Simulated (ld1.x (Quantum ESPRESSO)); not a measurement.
# I: generating and testing a PAW potential

Aim: build the potential from the settings below, then test how well it stands in for the atom: other configurations, scattering, ghost states and the plane-wave cutoff that it needs.

The numbers are computed with ld1.x (Quantum ESPRESSO) 7.5 (PBEsol, scalar-relativistic, spin-unpolarised reference atom).

## Step 1: Settings

Typed settings, in words:

```json
{
  "element": "iodine (I, Z = 53)",
  "type": "PAW",
  "frozen core": "[Ar] 3d10 4s2",
  "valence charge": "23",
  "reference configuration": "4p6 4d10 5s2 5p5",
  "partial waves": "5s (bound): rcut 1.45, rcutus 1.75 bohr; 5s channel at 0.05 Ry: rcut 1.45, rcutus 1.75 bohr; 4p (bound): rcut 1.45, rcutus 1.60 bohr; 5p (bound): rcut 1.45, rcutus 1.60 bohr; 4d (bound): rcut 0.80, rcutus 1.05 bohr; 4d channel at 1.45 Ry: rcut 0.80, rcutus 1.05 bohr",
  "local potential": "all-electron potential smoothed inside 1.00 bohr (lloc = -2)",
  "core correction": "not asked for",
  "augmentation charge": "GAUSS, radius 0.70 bohr"
}
```

The outer shells as boxes (Hund's rule for the drawing; the calculation is spin-unpolarised):

```
[Ar] core
3d [↑↓][↑↓][↑↓][↑↓][↑↓]
4s [↑↓]
4p [↑↓][↑↓][↑↓]
4d [↑↓][↑↓][↑↓][↑↓][↑↓]
5s [↑↓]
5p [↑↓][↑↓][↑ ]
```

The nodes and maxima of the atom's own shells, from an earlier all-electron run, set the scale for the radii.

All-electron outer shells of the reference configuration (PBEsol, scalar-relativistic, ld1.x):

| shell | level (eV) | outermost node (bohr) | outermost maximum (bohr) |
| --- | --- | --- | --- |
| 3d | -605.91 | – | 0.23 |
| 4s | -180.33 | 0.37 | 0.68 |
| 4p | -127.38 | 0.37 | 0.72 |
| 4d | -50.21 | 0.35 | 0.78 |
| 5s | -17.45 | 0.88 | 1.70 |
| 5p | -7.10 | 0.96 | 2.02 |

## Step 2: Generation

Contents of I.in:

```
 &input
   title='I', zed=53., rel=1, dft='PBESOL', iswitch=3,
   config='[Kr] 4d10 5s2 5p5',
   nld=3, rlderiv=1.90, eminld=-11.0, emaxld=5.0, deld=0.04
 /
 &inputp
   pseudotype=3, lpaw=.true., tm=.true., lloc=-2, rcloc=1.00,
   nlcc=.false.,
   which_augfun='GAUSS', rmatch_augfun=0.70,
   file_pseudopw='I.UPF', file_wfcaegen='ae.wfc', file_wfcncgen='nc.wfc', file_beta='beta', file_chi='chi', file_wfcusgen='us.wfc'
 /
6
5S  1  0   2.00   0.00  1.45  1.75  0.0
5S  1  0   0.00   0.05  1.45  1.75  0.0
4P  2  1   6.00   0.00  1.45  1.60  0.0
5P  3  1   5.00   0.00  1.45  1.60  0.0
4D  3  2  10.00   0.00  0.80  1.05  0.0
4D  3  2   0.00   1.45  0.80  1.05  0.0
 &test
   configts(1)='4p6 4d10 5s2 5p5'
 /
```

Launch:

```console
ld1.x < I.in > I.out
```

The output, I.out (without the banner and most projector matrices):

```text
     Program LD1 v.7.5
     --------------------------- All-electron run ----------------------------

     I
     scalar relativistic calculation

     atomic number is 53.00
     dft =PBESOL   lsd =0 sic =0 latt =0  beta=0.20 tr2=1.0E-14
     Exchange-correlation= PBESOL
                           (   1   4  10   8   0   0   0)
     mesh =1247 r(mesh) =  99.95380 a.u. xmin = -7.00 dx = 0.01250
     1 Ry =  13.60569312 eV, c = 137.03599908

     n l     nl                  e(Ry)          e(Ha)          e(eV)
     1 0     1S 1( 2.00)     -2423.1522     -1211.5761    -32968.6655
     2 0     2S 1( 2.00)      -374.4034      -187.2017     -5094.0174
     2 1     2P 1( 6.00)      -336.0910      -168.0455     -4572.7508
     3 0     3S 1( 2.00)       -75.5480       -37.7740     -1027.8832
     3 1     3P 1( 6.00)       -63.1349       -31.5674      -858.9936
     4 0     4S 1( 2.00)       -13.2540        -6.6270      -180.3301
     4 1     4P 1( 6.00)        -9.3621        -4.6811      -127.3785
     3 2     3D 1(10.00)       -44.5332       -22.2666      -605.9049
     4 2     4D 1(10.00)        -3.6904        -1.8452       -50.2098
     5 0     5S 1( 2.00)        -1.2824        -0.6412       -17.4481
     5 1     5P 1( 5.00)        -0.5217        -0.2608        -7.0974

     final scf error:  6.9E-15 reached in  24 iterations

     Etot =  -14226.855743 Ry,   -7113.427871 Ha, -193566.233338 eV

     Ekin =   14932.528507 Ry,    7466.264254 Ha,  203167.400422 eV
     Encl =  -34430.723132 Ry,  -17215.361566 Ha, -468453.852935 eV
     Eh   =    5627.370299 Ry,    2813.685150 Ha,   76564.273384 eV
     Exc  =    -356.031418 Ry,    -178.015709 Ha,   -4844.054210 eV

     normalization and overlap integrals

     s(1S/1S) =  1.000000  <r> =   0.0272  <r2> =    0.0010  r(max) =   0.0175
     s(2S/2S) =  1.000000  <r> =   0.1172  <r2> =    0.0162  r(max) =   0.0995
     s(2P/2P) =  1.000000  <r> =   0.1025  <r2> =    0.0128  r(max) =   0.0794
     s(3S/3S) =  1.000000  <r> =   0.3143  <r2> =    0.1129  r(max) =   0.2843
     s(3P/3P) =  1.000000  <r> =   0.3123  <r2> =    0.1131  r(max) =   0.2807
     s(4S/4S) =  1.000000  <r> =   0.7401  <r2> =    0.6189  r(max) =   0.6820
     s(4P/4P) =  1.000000  <r> =   0.7922  <r2> =    0.7153  r(max) =   0.7169
     s(3D/3D) =  1.000000  <r> =   0.2887  <r2> =    0.0986  r(max) =   0.2327
     s(4D/4D) =  1.000000  <r> =   0.9219  <r2> =    0.9959  r(max) =   0.7825
     s(5S/5S) =  1.000000  <r> =   1.9635  <r2> =    4.3733  r(max) =   1.6984
     s(5P/5P) =  1.000000  <r> =   2.4695  <r2> =    7.0537  r(max) =   2.0233

     ------------------------ End of All-electron run ------------------------

     --------------------- Generating PAW atomic setup --------------------

      Generating local potential from pseudized AE potential:
      Matching radius rcloc =   1.0000
      Enforcing V''(0)=0 (lloc=-2)

      Local pseudo, rcloc= 1.005 Estimated cut-off energy=    31.05 Ry

      Computing core charge for PAW:

       r > 0.49 : true rho core
       r < 0.49 : rho core = a sin(br)/r    a=  65.85  b=   5.34

      Integrated core pseudo-charge :   9.43
      Wfc-us  5S rcutus= 1.741  Estimated cut-off energy=    14.80 Ry
      Wfc-us  5S rcutus= 1.741  Estimated cut-off energy=    16.83 Ry
      Wfc-us  4P rcutus= 1.616  Estimated cut-off energy=    34.56 Ry
      Wfc-us  5P rcutus= 1.616  Estimated cut-off energy=    26.86 Ry
      Wfc-us  4D rcutus= 1.056  Estimated cut-off energy=   103.95 Ry
      Wfc-us  4D rcutus= 1.056  Estimated cut-off energy=   133.07 Ry

     Required augmentation: GAUSS   radius:    0.700000
     Message from routine us2paw:
     GAUSS augmentation functions are ususally harder than BESSEL; use BESSEL instead unless you have discontinuity in local potential

     Estimated PAW energy = -788.110947 Ryd

     The PAW screened D coefficients
     2.81658     2.48484     0.00000     0.00000     0.00000     0.00000
     2.48484     2.19527     0.00000     0.00000     0.00000     0.00000
     0.00000     0.00000    -5.60401    -1.49205     0.00000     0.00000
     0.00000     0.00000    -1.49205     0.43019     0.00000     0.00000
     0.00000     0.00000     0.00000     0.00000    -2.02538    -1.47922
     0.00000     0.00000     0.00000     0.00000    -1.47922    -1.06802

     The PAW descreened D coefficients (US)
    -1.45550    -1.34680     0.00000     0.00000     0.00000     0.00000
    -1.34680    -1.23263     0.00000     0.00000     0.00000     0.00000
     0.00000     0.00000    16.83068     6.63855     0.00000     0.00000
     0.00000     0.00000     6.63855     1.10052     0.00000     0.00000
     0.00000     0.00000     0.00000     0.00000    -0.61850    -0.31685
     0.00000     0.00000     0.00000     0.00000    -0.31685    -0.13399

     ------------------- End of pseudopotential generation -------------------

     [... the all-electron block is printed once more ...]


     Computing logarithmic derivative in   1.88887
     Computing logarithmic derivative in   1.88887
     Computing the partial wave expansion
     R is outside the sphere for l=    0 j= 0.00
     R is outside the sphere for l=    0 j= 0.00
     R is outside the sphere for l=    1 j= 0.00
     R is outside the sphere for l=    1 j= 0.00
     R is outside the sphere for l=    2 j= 0.00
     R is outside the sphere for l=    2 j= 0.00

     ---------------------- Testing the pseudopotential ----------------------

     I
     scalar relativistic calculation

     atomic number is 53.00   valence charge is 23.00
     dft = SLA  PW   PSX  PSC   lsd =0 sic =0 latt =0  beta=0.20 tr2=1.0E-14
     mesh =1247 r(mesh) =  99.95380 xmin = -7.00 dx = 0.01250

     n l     nl             e AE (Ry)        e PS (Ry)    De AE-PS (Ry)
     2 1     4P   1( 6.00)       -9.36215       -9.36188       -0.00027
     3 2     4D   1(10.00)       -3.69035       -3.69017       -0.00018
     1 0     5S   1( 2.00)       -1.28241       -1.28241       -0.00001
     3 1     5P   1( 5.00)       -0.52165       -0.52162       -0.00003

     eps = 2.7E-16  iter =  8

     Etot =  -14226.855743 Ry,   -7113.427871 Ha, -193566.233338 eV
     Etotps =  -788.111287 Ry,    -394.055644 Ha,  -10722.800324 eV

     Ekin =     656.416086 Ry,     328.208043 Ha,    8930.995822 eV
     Encl =   -1483.835137 Ry,    -741.917568 Ha,  -20188.605516 eV
     Ehrt =     395.339589 Ry,     197.669794 Ha,    5378.869124 eV
     Ecxc =    -356.031825 Ry,    -178.015913 Ha,   -4844.059755 eV

     ---------------------- End of pseudopotential test ----------------------
```

Wall time 2.4 s (1 thread, shared host). This counts the later configuration tests of the new file too.

All-electron and pseudo partial waves u(r) = r·R(r), from the program's wave files:

```
r (bohr)    4p AE   4p PS    5s AE   5s PS
   0.088   0.3441  0.0204  -0.1790  0.0375
   0.175  -0.5386  0.0783   0.1782  0.0755
   0.262  -0.6777  0.1678   0.2581  0.1151
   0.350  -0.1752  0.2806   0.0274  0.1576
   0.438   0.4540  0.4039  -0.2390  0.2030
   0.525   0.9328  0.5236  -0.3942  0.2510
   0.612   1.2047  0.6292  -0.4173  0.3021
   0.700   1.2982  0.7117  -0.3349  0.3564
   0.788   1.2653  0.7628  -0.1879  0.4130
   0.875   1.1604  0.7793  -0.0148  0.4702
   0.962   1.0217  0.7625   0.1607  0.5274
   1.050   0.8723  0.7159   0.3248  0.5842
   1.138   0.7289  0.6466   0.4669  0.6383
   1.225   0.6007  0.5641   0.5824  0.6877
   1.312   0.4892  0.4766   0.6728  0.7315
   1.400   0.3936  0.3909   0.7405  0.7688
   1.487   0.3151  0.3150   0.7863  0.7975
   1.575   0.2501  0.2501   0.8143  0.8173
   1.662   0.1981  0.1981   0.8265  0.8269
   1.750   0.1558  0.1558   0.8261  0.8261
   1.838   0.1222  0.1222   0.8152  0.8152
   1.925   0.0957  0.0957   0.7965  0.7965
   2.012   0.0749  0.0749   0.7715  0.7715
   2.100   0.0582  0.0582   0.7417  0.7417
   2.188   0.0452  0.0452   0.7086  0.7086
   2.275   0.0352  0.0352   0.6738  0.6738
```

## Step 3: Configuration tests

Contents of I.test.in:

```
 &input
   title='I', zed=53., rel=1, dft='PBESOL', iswitch=2,
   config='[Kr] 4d10 5s2 5p5'
 /
 &test
   file_pseudo='I.UPF', nconf=8,
   configts(1)='4p6 4d10 5s2 5p5',
   configts(2)='4p6 4d10 5s2 5p4',
   configts(3)='4p6 4d10 5s2 5p3',
   configts(4)='4p6 4d10 5s2 5p2',
   configts(5)='4p6 4d9 5s2 5p6',
   configts(6)='4p6 4d10 5s2 5p5.3',
   configts(7)='4p6 4d10 5s1 5p5',
   configts(8)='4p5 4d10 5s2 5p5'
 /
```

Launch:

```console
ld1.x < I.test.in > I.test.out
```

I.test.out, the pseudopotential blocks, each with the warnings that came before it:

```text
     ---------------------- Testing the pseudopotential ----------------------

     I
     scalar relativistic calculation

     atomic number is 53.00   valence charge is 23.00
     dft =SLA  PW   PSX  PSC   lsd =0 sic =0 latt =0  beta=0.20 tr2=1.0E-14
     mesh =1247 r(mesh) =  99.95380 xmin = -7.00 dx = 0.01250

     n l     nl             e AE (Ry)        e PS (Ry)    De AE-PS (Ry)
     2 1     4P   1( 6.00)       -9.36215       -9.36188       -0.00027
     3 2     4D   1(10.00)       -3.69035       -3.69017       -0.00018
     1 0     5S   1( 2.00)       -1.28241       -1.28241       -0.00001
     3 1     5P   1( 5.00)       -0.52165       -0.52162       -0.00003

     eps = 3.1E-16  iter =  8

     Etot =  -14226.855743 Ry,   -7113.427871 Ha, -193566.233339 eV
     Etotps =  -788.111288 Ry,    -394.055644 Ha,  -10722.800328 eV

     Ekin =     656.416086 Ry,     328.208043 Ha,    8930.995823 eV
     Encl =   -1483.835137 Ry,    -741.917568 Ha,  -20188.605516 eV
     Ehrt =     395.339589 Ry,     197.669794 Ha,    5378.869121 eV
     Ecxc =    -356.031825 Ry,    -178.015913 Ha,   -4844.059755 eV

     ---------------------- End of pseudopotential test ----------------------

     ---------------------- Testing the pseudopotential ----------------------

     I
     [...]
     n l     nl             e AE (Ry)        e PS (Ry)    De AE-PS (Ry)
     2 1     4P   1( 6.00)      -10.06570      -10.06432       -0.00138
     3 2     4D   1(10.00)       -4.39184       -4.39077       -0.00107
     1 0     5S   1( 2.00)       -1.93353       -1.93409        0.00055
     3 1     5P   1( 4.00)       -1.13018       -1.13007       -0.00011

     eps = 5.5E-15  iter = 13

     Etot =  -14226.036179 Ry,   -7113.018090 Ha, -193555.082609 eV
     Etotps =  -787.291595 Ry,    -393.645797 Ha,  -10711.647836 eV
     dEtot_ae =       0.819563 Ry
     dEtot_ps =       0.819693 Ry,   Delta E=      -0.000130 Ry

     [...]
     ---------------------- End of pseudopotential test ----------------------

     ---------------------- Testing the pseudopotential ----------------------

     I
     [...]
     n l     nl             e AE (Ry)        e PS (Ry)    De AE-PS (Ry)
     2 1     4P   1( 6.00)      -10.86195      -10.86108       -0.00087
     3 2     4D   1(10.00)       -5.18416       -5.18331       -0.00086
     1 0     5S   1( 2.00)       -2.65186       -2.65169       -0.00017
     3 1     5P   1( 3.00)       -1.80279       -1.80262       -0.00018

     eps = 5.8E-15  iter = 23

     Etot =  -14224.574753 Ry,   -7112.287377 Ha, -193535.198896 eV
     Etotps =  -785.829912 Ry,    -392.914956 Ha,  -10691.760628 eV
     dEtot_ae =       2.280989 Ry
     dEtot_ps =       2.281376 Ry,   Delta E=      -0.000386 Ry

     [...]
     ---------------------- End of pseudopotential test ----------------------

     ---------------------- Testing the pseudopotential ----------------------

     I
     [...]
     n l     nl             e AE (Ry)        e PS (Ry)    De AE-PS (Ry)
     2 1     4P   1( 6.00)      -11.73508      -11.73670        0.00162
     3 2     4D   1(10.00)       -6.05132       -6.05197        0.00065
     1 0     5S   1( 2.00)       -3.42221       -3.41897       -0.00324
     3 1     5P   1( 2.00)       -2.52540       -2.52494       -0.00046

     eps = 9.8E-15  iter = 16

     Etot =  -14222.414945 Ry,   -7111.207473 Ha, -193505.813214 eV
     Etotps =  -783.669797 Ry,    -391.834899 Ha,  -10662.370773 eV
     dEtot_ae =       4.440797 Ry
     dEtot_ps =       4.441490 Ry,   Delta E=      -0.000693 Ry

     [...]
     ---------------------- End of pseudopotential test ----------------------

     Warning: n=2, l=1 expected 0 nodes, found 1
     ---------------------- Testing the pseudopotential ----------------------

     I
     [...]
     n l     nl             e AE (Ry)        e PS (Ry)    De AE-PS (Ry)
     2 1     4P   1( 6.00)       -9.89467       -9.87159       -0.02308  !
     3 2     4D   1( 9.00)       -4.16384       -4.14653       -0.01731  !
     1 0     5S   1( 2.00)       -1.41603       -1.43308        0.01705  !
     3 1     5P   1( 6.00)       -0.59924       -0.59822       -0.00101

     eps = 3.4E-15  iter = 26

     Etot =  -14223.490447 Ry,   -7111.745223 Ha, -193520.446154 eV
     Etotps =  -784.753021 Ry,    -392.376510 Ha,  -10677.108779 eV
     dEtot_ae =       3.365296 Ry
     dEtot_ps =       3.358267 Ry,   Delta E=       0.007029 Ry

     [...]
     ---------------------- End of pseudopotential test ----------------------

     ---------------------- Testing the pseudopotential ----------------------

     I
     [...]
     n l     nl             e AE (Ry)        e PS (Ry)    De AE-PS (Ry)
     2 1     4P   1( 6.00)       -9.17306       -9.17334        0.00027
     3 2     4D   1(10.00)       -3.50157       -3.50180        0.00023
     1 0     5S   1( 2.00)       -1.10389       -1.10358       -0.00031
     3 1     5P   1( 5.30)       -0.35491       -0.35492        0.00001

     eps = 2.8E-15  iter = 12

     Etot =  -14226.986977 Ry,   -7113.493489 Ha, -193568.018880 eV
     Etotps =  -788.242551 Ry,    -394.121276 Ha,  -10724.586262 eV
     dEtot_ae =      -0.131235 Ry
     dEtot_ps =      -0.131264 Ry,   Delta E=       0.000029 Ry

     [...]
     ---------------------- End of pseudopotential test ----------------------

     ---------------------- Testing the pseudopotential ----------------------

     I
     [...]
     n l     nl             e AE (Ry)        e PS (Ry)    De AE-PS (Ry)
     2 1     4P   1( 6.00)      -10.16742      -10.20075        0.03333  !
     3 2     4D   1(10.00)       -4.48950       -4.51136        0.02186  !
     1 0     5S   1( 1.00)       -1.98869       -1.95492       -0.03377  !
     3 1     5P   1( 5.00)       -1.17356       -1.17222       -0.00134

     eps = 4.6E-15  iter = 38

     Etot =  -14225.226941 Ry,   -7112.613471 Ha, -193544.072370 eV
     Etotps =  -786.496178 Ry,    -393.248089 Ha,  -10700.825641 eV
     dEtot_ae =       1.628801 Ry
     dEtot_ps =       1.615110 Ry,   Delta E=       0.013691 Ry

     [...]
     ---------------------- End of pseudopotential test ----------------------

     ---------------------- Testing the pseudopotential ----------------------

     I
     [...]
     n l     nl             e AE (Ry)        e PS (Ry)    De AE-PS (Ry)
     2 1     4P   1( 5.00)      -10.69816      -10.66965       -0.02851  !
     3 2     4D   1(10.00)       -4.95070       -4.92851       -0.02219  !
     1 0     5S   1( 2.00)       -2.09862       -2.12342        0.02480  !
     3 1     5P   1( 5.00)       -1.23804       -1.23828        0.00024

     eps = 7.6E-15  iter = 27

     Etot =  -14216.844256 Ry,   -7108.422128 Ha, -193430.020124 eV
     Etotps =  -778.108162 Ry,    -389.054081 Ha,  -10586.700864 eV
     dEtot_ae =      10.011487 Ry
     dEtot_ps =      10.003126 Ry,   Delta E=       0.008361 Ry

     [...]
     ---------------------- End of pseudopotential test ----------------------
```

Excitation and ionisation energies from 4p6 4d10 5s2 5p5, with the error of the potential. A star marks tests that logged a warning.

| valence configuration | charge | ΔE all-electron (eV) | error AE − PS (meV) |
| --- | --- | --- | --- |
| 4p6 4d10 5s2 5p4 | +1 | 11.151 | -1.8 |
| 4p6 4d10 5s2 5p3 | +2 | 31.034 | -5.3 |
| 4p6 4d10 5s2 5p2 | +3 | 60.420 | -9.4 |
| 4p6 4d9 5s2 5p6 * | 0 | 45.787 | +96 |
| 4p6 4d10 5s2 5p5.3 | -0.3 | -1.786 | +0.4 |
| 4p6 4d10 5s1 5p5 | +1 | 22.161 | +186 |
| 4p5 4d10 5s2 5p5 | +1 | 136.213 | +114 |

## Step 4: Scattering by logarithmic derivatives

Taken from the files of the generation run. The phase is arctan(r·u′/u) with u = r·R, unwrapped, with energies in Ry. A pole is an energy at which the radial function vanishes at the test radius. The pseudo phase is shifted by a multiple of π to meet the all-electron one at the reference energy. Levels narrower than the energy grid can be missing from the poles. Left out: d, where the overlap operator is not positive , so their phases aren't trusted. The last column is the largest difference on the grid between −1 and +1 Ry.

```tsv
channel	radius (bohr)	reference (Ry)	poles AE	poles PS	window around the reference with phases within 0.05 rad (Ry)	largest difference near zero (rad)
s	1.89	-1.28	2.93	-8.66, 2.91	above -8.6	0.000
p	1.89	-0.52	-9.29	-9.29, 4.76	the whole range	0.005
```

Phases (rad) along the scan:

```
E (Ry)    p AE    p PS    s AE    s PS
-11.00   1.383   1.382   1.392   4.529
-10.52   1.371   1.371   1.385   4.523
-10.04   1.349   1.348   1.379   4.517
 -9.56   1.201   1.200   1.372   4.510
 -9.08  -1.692  -1.692   1.364   4.500
 -8.60  -1.740  -1.741   1.355   1.376
 -8.12  -1.758  -1.759   1.346   1.347
 -7.64  -1.772  -1.772   1.335   1.335
 -7.16  -1.784  -1.784   1.322   1.322
 -6.68  -1.796  -1.796   1.308   1.307
 -6.20  -1.808  -1.809   1.290   1.290
 -5.72  -1.823  -1.823   1.270   1.269
 -5.24  -1.839  -1.840   1.244   1.244
 -4.76  -1.858  -1.859   1.212   1.211
 -4.28  -1.881  -1.882   1.169   1.169
 -3.80  -1.909  -1.910   1.111   1.111
 -3.32  -1.944  -1.945   1.027   1.026
 -2.84  -1.990  -1.991   0.895   0.894
 -2.36  -2.052  -2.053   0.669   0.669
 -1.88  -2.142  -2.143   0.264   0.264
 -1.40  -2.280  -2.280  -0.322  -0.322
 -0.92  -2.509  -2.509  -0.811  -0.811
 -0.44  -2.896  -2.896  -1.094  -1.094
  0.04  -3.431  -3.432  -1.255  -1.255
  0.52  -3.891  -3.894  -1.355  -1.355
  1.00  -4.175  -4.180  -1.424  -1.424
  1.48  -4.343  -4.349  -1.474  -1.474
  1.96  -4.450  -4.457  -1.512  -1.513
  2.44  -4.523  -4.530  -1.544  -1.544
  2.92  -4.576  -4.585  -1.570  -1.571
  3.40  -4.617  -4.627  -1.594  -1.595
  3.88  -4.650  -4.661  -1.615  -1.617
  4.36  -4.678  -4.690  -1.635  -1.638
  4.84  -4.702  -4.716  -1.655  -1.659
```

## Step 5: Cutoff and ghost test in a Bessel basis

A separate test, outside the generator: the pseudo-atom's Hamiltonian at the reference potential is diagonalised in spherical Bessel functions j_l(qr) that vanish at 20 bohr, with q² up to the cutoff.

No cutoffs are read. The overlap operator is not positive in d (lowest eigenvalue -42.379), so the test is not defined there. Ghost test: ghost state, bound below the all-electron valence or empty levels of the same l: s at -116.4 eV (d not tested).

## Step 6: What came out

| quantity | value |
| --- | --- |
| cutoffs | not determined |
| bound ghosts | s at -116.36 eV |
| largest test error (AE − PS) | +186 meV, for 4p6 4d10 5s1 5p5 |
| largest phase difference near zero energy, channels read | 0.005 rad |
| lowest eigenvalue of the overlap (Bessel basis) | -42.379 (d) |

**Reading.** It has a bound ghost (s), a state that the atom doesn't have, and that rules the file out. The overlap operator is not positive definite in d, so a plane-wave run would break down once the basis is large enough. The worst unpolarised test, 4p6 4d10 5s1 5p5, is off by 186 meV on 22.2 eV; by total energies transferability rates as poor. No cutoffs are read. Near zero energy the phases of the channels with partial waves that could be evaluated agree within 0.005 rad. The pseudo curves have a pole with no partner nearby in the atom's: s at -8.66 Ry. All of this concerns the isolated atom, not yet a solid.
